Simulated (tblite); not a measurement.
# CH6SSn (Sn(SMe)H3): GFN1-xTB

Aim: a geometry optimisation of CH6SSn (Sn(SMe)H3). The job is set up through a Python script.

The results are computed with tblite 0.8.0.

20 further runs of the same task are left out: 20 set aside as unsound or not needed.

## 1. The structure to begin with

CH6SSn: 9 atoms, total charge 0, spin state singlet. As SMILES, `[H][Sn]([H])([H])[S]C`. Geometry: a GFN2-xTB relaxation, a rough one for these elements and not checked as a minimum. The run starts from this shape.

Bond lengths: Sn1–S2 2.396 Å, S2–C3 1.818 Å, C3–H4 1.085 Å, C3–H5 1.085 Å, C3–H6 1.084 Å, Sn1–H7 1.681 Å, Sn1–H8 1.664 Å, Sn1–H9 1.681 Å. Some angles: Sn1–S2–C3 101.5°, S2–Sn1–H7 111.3°, S2–Sn1–H8 108.1°, S2–Sn1–H9 110.8°, S2–C3–H4 110.2°, S2–C3–H5 105.8°, S2–C3–H6 110.4°, H7–Sn1–H8 109.5°, H7–Sn1–H9 106.7°, H8–Sn1–H9 110.4°.

## 2. A geometry optimisation at GFN1-xTB

File geom.xyz:

```xyz
9
start geometry
Sn    -0.369900     0.854640    -1.312930
S     -0.406610     0.788610     1.081480
C      0.353600    -0.829450     1.409770
H     -0.246830    -1.621650     0.974160
H      0.372140    -0.933490     2.489340
H      1.365850    -0.857840     1.021650
H      1.205160     0.860510    -1.900590
H     -1.150190     2.240280    -1.803020
H     -1.123220    -0.501620    -1.959860
```

File xtb_job.py:

```python
import json
import numpy as np
from tblite.interface import Calculator
from tblite.interface import symbols_to_numbers
from scipy.optimize import minimize

symbols = list(map(str, np.loadtxt("geom.xyz", skiprows=2, usecols=0, dtype=str, ndmin=1)))
numbers = np.array(symbols_to_numbers(symbols))
positions = np.loadtxt("geom.xyz", skiprows=2, usecols=(1, 2, 3), ndmin=2) / 0.529177210903

xtb = Calculator("GFN1-xTB", numbers, positions, charge=0, uhf=0)
xtb.set("verbosity", 0)
xtb.set("accuracy", 0.01)
last, frames, energies, grads = [None], [], [], []

def fun(x):
    xtb.update(x.reshape(-1, 3))
    last[0] = xtb.singlepoint(last[0])
    return float(last[0].get('energy')), last[0].get('gradient').ravel()

def show(x):
    e, g = fun(x)
    frames.append(x.reshape(-1, 3).tolist())
    energies.append(e)
    grads.append(g.reshape(-1, 3).tolist())
    print(f"{len(energies) - 1:4d} {e:16.9f} {np.abs(g).max():12.3e} {np.linalg.norm(g):12.3e}")

print("step      energy/Eh       max grad     grad norm")
show(positions.ravel())
opt = minimize(fun, positions.ravel(), jac=True, method="BFGS", callback=show, options={"gtol": 3e-05, "maxiter": 500})
print("converged:", opt.success, "-", opt.message)
fun(opt.x)
res = last[0]
final = opt.x.reshape(-1, 3)
print("final geometry (angstrom)")
for s, p in zip(symbols, final * 0.529177210903):
    print(f"{s:<2} {p[0]:12.6f} {p[1]:12.6f} {p[2]:12.6f}")
print(f"total energy: {res.get('energy') * 2625.4996:.8f} kJ/mol")
eps = np.atleast_2d(res.get("orbital-energies")) * 27.211386
occ = np.atleast_2d(res.get("orbital-occupations"))
filled = occ.sum(axis=0) if eps.shape[0] == 1 else occ[0]
homo = np.nonzero(filled > 0.5)[0].max()
print(f"HOMO {eps[0, homo]:.4f} eV")
if homo + 1 < eps.shape[1]:
    print(f"LUMO {eps[0, homo + 1]:.4f} eV, gap {eps[0, homo + 1] - eps[0, homo]:.4f} eV")
mu = res.get("dipole") * 2.541746
print(f"|mu|: {np.linalg.norm(mu):.4f} D, components " + " ".join(f"{c:.4f}" for c in mu))
q = res.get("charges")
print("Charges:", " ".join(f"{s}{i + 1}={c:+.4f}" for i, (s, c) in enumerate(zip(symbols, q))))
out = {k: np.asarray(res.get(k)).tolist() for k in ("energy", "gradient", "charges", "dipole", "orbital-energies", "orbital-occupations")}
out.update(symbols=symbols, positions=(positions * 0.529177210903).tolist(), final=final.tolist(), frames=frames, step_energies=energies, grads=grads, success=bool(opt.success))
json.dump(out, open("results.json", "w"))
```

Started as:

```bash
$ python xtb_job.py
```

The log of the run:

```text
step      energy/Eh       max grad     grad norm
   0    -11.537100869    7.654e-03    1.489e-02
   1    -11.537291893    6.083e-03    1.105e-02
   2    -11.537543769    2.797e-03    6.277e-03
   3    -11.537612204    2.885e-03    5.964e-03
   4    -11.537660995    2.348e-03    4.975e-03
   5    -11.537701328    1.546e-03    3.271e-03
   6    -11.537716310    1.083e-03    2.456e-03
   7    -11.537725355    8.801e-04    2.137e-03
   8    -11.537733389    1.014e-03    2.123e-03
   9    -11.537742834    9.850e-04    2.238e-03
  10    -11.537751505    9.341e-04    2.014e-03
  11    -11.537756820    5.813e-04    1.373e-03
  12    -11.537759199    5.832e-04    1.004e-03
  13    -11.537760925    6.867e-04    1.060e-03
  14    -11.537763521    6.502e-04    1.360e-03
  15    -11.537767246    7.324e-04    1.595e-03
  16    -11.537771118    7.204e-04    1.401e-03
  17    -11.537773648    4.721e-04    9.526e-04
  18    -11.537774948    3.103e-04    7.559e-04
  19    -11.537775902    3.153e-04    7.670e-04
  20    -11.537777041    2.844e-04    8.657e-04
  21    -11.537778642    5.503e-04    1.043e-03
  22    -11.537781036    8.450e-04    1.276e-03
  23    -11.537784194    9.391e-04    1.397e-03
  24    -11.537787232    6.793e-04    1.199e-03
  25    -11.537789164    5.362e-04    8.592e-04
  26    -11.537790269    4.270e-04    7.530e-04
  27    -11.537791334    4.008e-04    8.228e-04
  28    -11.537792663    5.094e-04    8.826e-04
  29    -11.537793865    3.679e-04    7.566e-04
  30    -11.537794659    2.552e-04    6.046e-04
  31    -11.537795296    2.409e-04    6.402e-04
  32    -11.537796246    4.110e-04    8.506e-04
  33    -11.537797742    5.801e-04    1.077e-03
  34    -11.537799842    5.586e-04    1.085e-03
  35    -11.537801198    3.561e-04    7.007e-04
  36    -11.537801743    1.451e-04    3.384e-04
  37    -11.537801897    1.382e-04    2.571e-04
  38    -11.537801998    1.321e-04    2.293e-04
  39    -11.537802091    7.341e-05    1.984e-04
  40    -11.537802159    7.022e-05    1.704e-04
  41    -11.537802205    6.551e-05    1.518e-04
  42    -11.537802244    7.740e-05    1.463e-04
  43    -11.537802287    6.611e-05    1.648e-04
  44    -11.537802352    8.953e-05    2.145e-04
  45    -11.537802454    1.171e-04    2.753e-04
  46    -11.537802603    1.167e-04    3.059e-04
  47    -11.537802740    9.243e-05    2.532e-04
  48    -11.537802830    8.914e-05    1.893e-04
  49    -11.537802893    8.976e-05    2.023e-04
  50    -11.537802992    1.060e-04    2.863e-04
  51    -11.537803164    1.782e-04    4.046e-04
  52    -11.537803475    2.642e-04    5.459e-04
  53    -11.537804040    3.637e-04    7.170e-04
  54    -11.537805041    4.797e-04    9.226e-04
  55    -11.537806696    5.999e-04    1.142e-03
  56    -11.537808911    6.480e-04    1.253e-03
  57    -11.537810262    4.872e-04    9.638e-04
  58    -11.537811374    1.542e-04    3.291e-04
  59    -11.537811515    1.022e-04    1.676e-04
  60    -11.537811564    6.601e-05    1.436e-04
  61    -11.537811602    5.764e-05    1.381e-04
  62    -11.537811642    5.970e-05    1.300e-04
  63    -11.537811688    4.431e-05    1.123e-04
  64    -11.537811720    3.788e-05    8.505e-05
  65    -11.537811733    3.127e-05    6.327e-05
  66    -11.537811740    2.573e-05    5.528e-05
converged: True - Optimization terminated successfully.
final geometry (angstrom)
Sn    -0.371227     0.826723    -1.319295
S     -0.455150     0.754676     1.037056
C      0.359996    -0.815902     1.413438
H     -0.181032    -1.658117     0.988331
H      0.358369    -0.902165     2.498100
H      1.387288    -0.828006     1.056818
H      1.186149     0.814792    -1.899598
H     -1.103435     2.249224    -1.749002
H     -1.180958    -0.441236    -2.025848
total energy: -30292.52010710 kJ/mol
HOMO -10.8060 eV
LUMO -5.5383 eV, gap 5.2677 eV
|mu|: 1.3856 D, components 0.6113 -1.0951 -0.5889
Charges: Sn1=+0.0116 S2=-0.1311 C3=-0.0161 H4=+0.0260 H5=+0.0319 H6=+0.0260 H7=+0.0154 H8=+0.0207 H9=+0.0155
```

Wall time 2.3 s (1 thread of Intel Xeon at 2.50GHz (Skylake/Cascade Lake), shared host).

The path in brief:

```tsv
step	energy from the first frame kept (eV)	largest force (eV/Å)
0	0.0000	0.3947
3	-0.0139	0.1894
6	-0.0167	0.0649
9	-0.0175	0.0742
12	-0.0179	0.0301
15	-0.0181	0.0411
18	-0.0183	0.0185
21	-0.0184	0.0331
24	-0.0187	0.0386
27	-0.0188	0.0270
30	-0.0189	0.0138
33	-0.0190	0.0367
36	-0.0191	0.0102
39	-0.0191	0.0052
42	-0.0191	0.0046
45	-0.0191	0.0090
48	-0.0191	0.0046
51	-0.0191	0.0104
54	-0.0192	0.0291
57	-0.0193	0.0315
60	-0.0193	0.0039
63	-0.0193	0.0029
66	-0.0193	0.0015
```

After the run. Bond lengths: Sn1–S2 2.359 Å, S2–C3 1.809 Å, C3–H4 1.088 Å, C3–H5 1.088 Å, C3–H6 1.087 Å, Sn1–H7 1.662 Å, Sn1–H8 1.657 Å, Sn1–H9 1.662 Å. Some angles: Sn1–S2–C3 102.6°, S2–Sn1–H7 112.5°, S2–Sn1–H8 105.6°, S2–Sn1–H9 112.6°, S2–C3–H4 111.5°, S2–C3–H5 106.0°, S2–C3–H6 111.5°, H7–Sn1–H8 109.3°, H7–Sn1–H9 107.6°, H8–Sn1–H9 109.2°.

## 3. Summary of results

At GFN1-xTB:

| quantity | value |
| --- | --- |
| total energy at the end | -11.53781 Eh |
| dipole moment | 1.39 D |
| HOMO energy | -10.81 eV |
| LUMO energy | -5.54 eV |
| HOMO–LUMO gap | 5.27 eV |

At the final geometry: Bond lengths: Sn1–S2 2.359 Å, S2–C3 1.809 Å, C3–H4 1.088 Å, C3–H5 1.088 Å, C3–H6 1.087 Å, Sn1–H7 1.662 Å, Sn1–H8 1.657 Å, Sn1–H9 1.662 Å. Some angles: Sn1–S2–C3 102.6°, S2–Sn1–H7 112.5°, S2–Sn1–H8 105.6°, S2–Sn1–H9 112.6°, S2–C3–H4 111.5°, S2–C3–H5 106.0°, S2–C3–H6 111.5°, H7–Sn1–H8 109.3°, H7–Sn1–H9 107.6°, H8–Sn1–H9 109.2°. The optimisation took 66 steps and changed the energy by -0.019 eV.
